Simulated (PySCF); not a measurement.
# How the numerical set-up moves the result for WH4 (triplet)

Aim: see how much the energy and properties of WH4 (triplet) depend on the numerical set-up.

Program: PySCF 2.14.0. Level of theory: method and basis as typed in the scripts. These are calculated values, not measurements.

1 further run of the same task is left out (for a known fault of the program). Runs told in other sessions of the task aren't counted.

### Step 1. The starting structure

WH4 (triplet): 5 atoms, charge 0, spin multiplicity 3.

Bond lengths: W1–H2 1.704 Å, W1–H3 1.704 Å, W1–H4 1.704 Å, W1–H5 1.704 Å. Angles: H2–W1–H3 109.5°, H2–W1–H4 109.5°, H2–W1–H5 109.5°, H3–W1–H4 109.5°, H3–W1–H5 109.5°, H4–W1–H5 109.5°.

### Step 2. Base script

Contents of input.py:

```python
from pyscf import gto, scf, mp

mol = gto.M(
    atom='W 0 0 0; H 1.3914 -0.0001 0.9838; H -1.3914 0 0.9838; H 0 1.3914 -0.9838; H 0 -1.3913 -0.9839',
    basis='crenbl',
    ecp={'W': 'crenbl'},
    charge=0,
    spin=2,
    verbose=4,
)
mf = scf.UHF(mol)
mf.kernel()
mp.MP2(mf).kernel()
mf.dip_moment()
print('orbital energies (hartree):', [e[max(0, n-3):n+3].round(4) for e, n in zip(mf.mo_energy, mol.nelec)])
```

Command:

```bash
$ OMP_NUM_THREADS=1 python input.py
```

The log of this run is left out.

Base result: E(SCF) = -69.237626 Eh, 11 cycles, E(MP2) − E(SCF) = -0.24143 Eh, ⟨S²⟩ = 2.062, μ = 0.00 D (of the SCF density).

No search for the lowest state was made; open d or f shells can end in a higher solution. The triplet is typed in the script; nothing here shows that it is the ground state.

### Step 3. Lanl2dz

Edit 1 changes basis set: crenbl → lanl2dz. The core potential changes with it: totals don't compare.

input.py: that of step 2 with these lines changed.

```diff
@@ -4,4 +4,4 @@
     atom='W 0 0 0; H 1.3914 -0.0001 0.9838; H -1.3914 0 0.9838; H 0 1.3914 -0.9838; H 0 -1.3913 -0.9839',
-    basis='crenbl',
-    ecp={'W': 'crenbl'},
+    basis='lanl2dz',
+    ecp={'W': 'lanl2dz'},
     charge=0,
```

Command:

```bash
$ OMP_NUM_THREADS=1 python input.py
```

Standard output:

```text
PySCF version 2.14.0

[INPUT] verbose = 4
[INPUT] num. atoms = 5
[INPUT] num. electrons = 18
[INPUT] charge = 0
[INPUT] spin (= nelec alpha-beta = 2S) = 2
[INPUT] symmetry False subgroup None
[INPUT] Mole.unit = angstrom
[INPUT] Symbol           X                Y                Z      unit          X                Y                Z       unit  Magmom
[INPUT]  1 W      0.000000000000   0.000000000000   0.000000000000 AA    0.000000000000   0.000000000000   0.000000000000 Bohr   0.0
[INPUT]  2 H      1.391400000000  -0.000100000000   0.983800000000 AA    2.629364929720  -0.000188972612   1.859112561347 Bohr   0.0
[INPUT]  3 H     -1.391400000000   0.000000000000   0.983800000000 AA   -2.629364929720   0.000000000000   1.859112561347 Bohr   0.0
[INPUT]  4 H      0.000000000000   1.391400000000  -0.983800000000 AA    0.000000000000   2.629364929720  -1.859112561347 Bohr   0.0
[INPUT]  5 H      0.000000000000  -1.391300000000  -0.983900000000 AA    0.000000000000  -2.629175957107  -1.859301533960 Bohr   0.0

nuclear repulsion = 18.5311318392146
number of shells = 15
number of NR pGTOs = 54
number of NR cGTOs = 30
basis = lanl2dz
ecp = {'W': 'lanl2dz'}

******** <class 'pyscf.scf.uhf.UHF'> ********
method = UHF
initial guess = minao
damping factor = 0
level_shift factor = 0
DIIS = <class 'pyscf.scf.diis.CDIIS'>
diis_start_cycle = 1
diis_space = 8
diis_damp = 0
SCF conv_tol = 1e-09
SCF conv_tol_grad = None
SCF max_cycles = 50
direct_scf = True
direct_scf_tol = 1e-13
number electrons alpha = 10  beta = 8
Set gradient conv threshold to 3.16228e-05
init E= -67.4731288133096

[... the frontier-level lines of each cycle are left out ...]

cycle= 1 E= -67.799526529871  delta_E= -0.326  |g|= 1.05  |ddm|= 2.88
cycle= 2 E= -68.2492215445002  delta_E= -0.45  |g|= 1.12  |ddm|=  3.1
cycle= 3 E= -69.2625710761597  delta_E= -1.01  |g|= 0.239  |ddm|= 1.08
cycle= 4 E= -69.3187369744019  delta_E= -0.0562  |g|= 0.0335  |ddm|= 0.273
cycle= 5 E= -69.321378989222  delta_E= -0.00264  |g|= 0.0144  |ddm|= 0.0745
cycle= 6 E= -69.3220408546626  delta_E= -0.000662  |g|= 0.00729  |ddm|= 0.0517
cycle= 7 E= -69.3222954998187  delta_E= -0.000255  |g|= 0.004  |ddm|= 0.0302
cycle= 8 E= -69.3224175937839  delta_E= -0.000122  |g|= 0.00118  |ddm|= 0.0376
cycle= 9 E= -69.3224205856363  delta_E= -2.99e-06  |g|= 0.000265  |ddm|= 0.00437
cycle= 10 E= -69.3224207924936  delta_E= -2.07e-07  |g|= 0.000104  |ddm|= 0.000932
cycle= 11 E= -69.3224208416726  delta_E= -4.92e-08  |g|= 3.67e-05  |ddm|= 0.000435
cycle= 12 E= -69.3224208476192  delta_E= -5.95e-09  |g|= 1.49e-05  |ddm|= 0.00017
cycle= 13 E= -69.322420848406  delta_E= -7.87e-10  |g|= 8.22e-06  |ddm|= 5.35e-05
Extra cycle  E= -69.3224208485644  delta_E= -1.58e-10  |g|= 6.01e-06  |ddm|= 1.6e-05
converged SCF energy = -69.3224208485644  <S^2> = 2.0697112  2S+1 = 3.0461196

******** <class 'pyscf.mp.ump2.UMP2'> ********
nocc = (np.int64(10), np.int64(8)), nmo = (30, 30)
E(UMP2) = -69.4534769623294  E_corr = -0.13105611376494
E(SCS-UMP2) = -69.4548323556381  E_corr = -0.132411507073698
E_corr(same-spin) = -0.0286798032048809
E_corr(oppo-spin) = -0.102376310560059
Dipole moment(X, Y, Z, Debye):  0.00001, -0.00002,  0.00017
orbital energies (hartree): [array([-0.4697, -0.4229, -0.4229,  0.0083,  0.0083,  0.0083]), array([-0.4671, -0.4671, -0.4671,  0.0358,  0.0358,  0.0358])]
```

Run time: 1.5 s. Hardware: 1 thread of Arm Neoverse N1, shared host.

Outcome: E(SCF) = -69.322421 Eh, 13 cycles, E(MP2) − E(SCF) = -0.13106 Eh, ⟨S²⟩ = 2.070, μ = 0.00 D (of the SCF density).

### Step 4. Cartesian functions on

Edit 2 changes Cartesian functions: off → on.

input.py: that of step 2 with these lines changed.

```diff
@@ -8,2 +8,3 @@
     spin=2,
+    cart=True,
     verbose=4,
```

Command:

```bash
$ OMP_NUM_THREADS=1 python input.py
```

Standard output:

```text
PySCF version 2.14.0

[INPUT] verbose = 4
[INPUT] num. atoms = 5
[INPUT] num. electrons = 18
[INPUT] charge = 0
[INPUT] spin (= nelec alpha-beta = 2S) = 2
[INPUT] symmetry False subgroup None
[INPUT] Mole.unit = angstrom
[INPUT] Cartesian GTO integrals (6d 10f)
[INPUT] Symbol           X                Y                Z      unit          X                Y                Z       unit  Magmom
[INPUT]  1 W      0.000000000000   0.000000000000   0.000000000000 AA    0.000000000000   0.000000000000   0.000000000000 Bohr   0.0
[INPUT]  2 H      1.391400000000  -0.000100000000   0.983800000000 AA    2.629364929720  -0.000188972612   1.859112561347 Bohr   0.0
[INPUT]  3 H     -1.391400000000   0.000000000000   0.983800000000 AA   -2.629364929720   0.000000000000   1.859112561347 Bohr   0.0
[INPUT]  4 H      0.000000000000   1.391400000000  -0.983800000000 AA    0.000000000000   2.629364929720  -1.859112561347 Bohr   0.0
[INPUT]  5 H      0.000000000000  -1.391300000000  -0.983900000000 AA    0.000000000000  -2.629175957107  -1.859301533960 Bohr   0.0

nuclear repulsion = 18.5311318392146
number of shells = 30
number of NR pGTOs = 60
number of NR cGTOs = 60
basis = crenbl
ecp = {'W': 'crenbl'}

******** <class 'pyscf.scf.uhf.UHF'> ********
method = UHF
initial guess = minao
damping factor = 0
level_shift factor = 0
DIIS = <class 'pyscf.scf.diis.CDIIS'>
diis_start_cycle = 1
diis_space = 8
diis_damp = 0
SCF conv_tol = 1e-09
SCF conv_tol_grad = None
SCF max_cycles = 50
direct_scf = True
direct_scf_tol = 1e-13
number electrons alpha = 10  beta = 8
Set gradient conv threshold to 3.16228e-05
init E= -43.5032917497511
[... the frontier-level lines of each cycle are left out ...]

cycle= 1 E= -69.1467836816449  delta_E= -25.6  |g|= 0.742  |ddm|=   42
cycle= 2 E= -69.22447273761  delta_E= -0.0777  |g|= 0.0843  |ddm|= 15.1
cycle= 3 E= -69.2373401915047  delta_E= -0.0129  |g|= 0.0526  |ddm|= 1.31
cycle= 4 E= -69.2404750861589  delta_E= -0.00313  |g|= 0.0237  |ddm|= 0.629
cycle= 5 E= -69.2420405517141  delta_E= -0.00157  |g|= 0.00934  |ddm|= 0.723
cycle= 6 E= -69.2424115359823  delta_E= -0.000371  |g|= 0.00535  |ddm|= 0.322
cycle= 7 E= -69.2425868910331  delta_E= -0.000175  |g|= 0.00168  |ddm|= 0.334
cycle= 8 E= -69.2425970892818  delta_E= -1.02e-05  |g|= 0.000358  |ddm|= 0.0866
cycle= 9 E= -69.2425972785092  delta_E= -1.89e-07  |g|= 7.38e-05  |ddm|= 0.0116
cycle= 10 E= -69.242597291908  delta_E= -1.34e-08  |g|= 1.4e-05  |ddm|= 0.00208
cycle= 11 E= -69.2425972922307  delta_E= -3.23e-10  |g|= 3.89e-06  |ddm|= 0.000145
Extra cycle  E= -69.2425972922503  delta_E= -1.95e-11  |g|= 1.98e-06  |ddm|= 7.21e-05
converged SCF energy = -69.2425972922503  <S^2> = 2.0619788  2S+1 = 3.0410385

******** <class 'pyscf.mp.ump2.UMP2'> ********
nocc = (np.int64(10), np.int64(8)), nmo = (60, 60)
E(UMP2) = -69.4879702108933  E_corr = -0.245372918643001
E(SCS-UMP2) = -69.4795187664749  E_corr = -0.236921474224674
E_corr(same-spin) = -0.0663761863233774
E_corr(oppo-spin) = -0.178996732319623
Dipole moment(X, Y, Z, Debye): -0.00000, -0.00003,  0.00011
orbital energies (hartree): [array([-0.4675, -0.408 , -0.408 ,  0.0395,  0.0395,  0.0395]), array([-0.4612, -0.4612, -0.4612,  0.0609,  0.0759,  0.0759])]
```

It took 2.1 s on 1 thread of Arm Neoverse N1, shared host.

This run: E(SCF) = -69.242597 Eh (-0.1353 eV from the base), 11 cycles, E(MP2) − E(SCF) = -0.24537 Eh, ⟨S²⟩ = 2.062, μ = 0.00 D (of the SCF density).

### Step 5. Side by side

```
                   run  E(SCF) (hartree)  from base (eV)  cycles  gap, α spin (eV)  SCF dipole (D)  functions              after the SCF
                  base        -69.237626               0      11             12.18            0.00         56  MP2 correlation -6.570 eV
               lanl2dz        -69.322421  not comparable      13             11.73            0.00         30  MP2 correlation -3.566 eV
Cartesian functions on        -69.242597         -0.1353      11             12.18            0.00         60  MP2 correlation -6.677 eV
```

Wall time on 1 thread of Arm Neoverse N1, shared host, start-up included: base 2 s; lanl2dz 1.5 s; Cartesian functions on 2.1 s.

Total energies from different bases, Hamiltonians or methods carry different errors, so properties are taken as differences within one set-up.
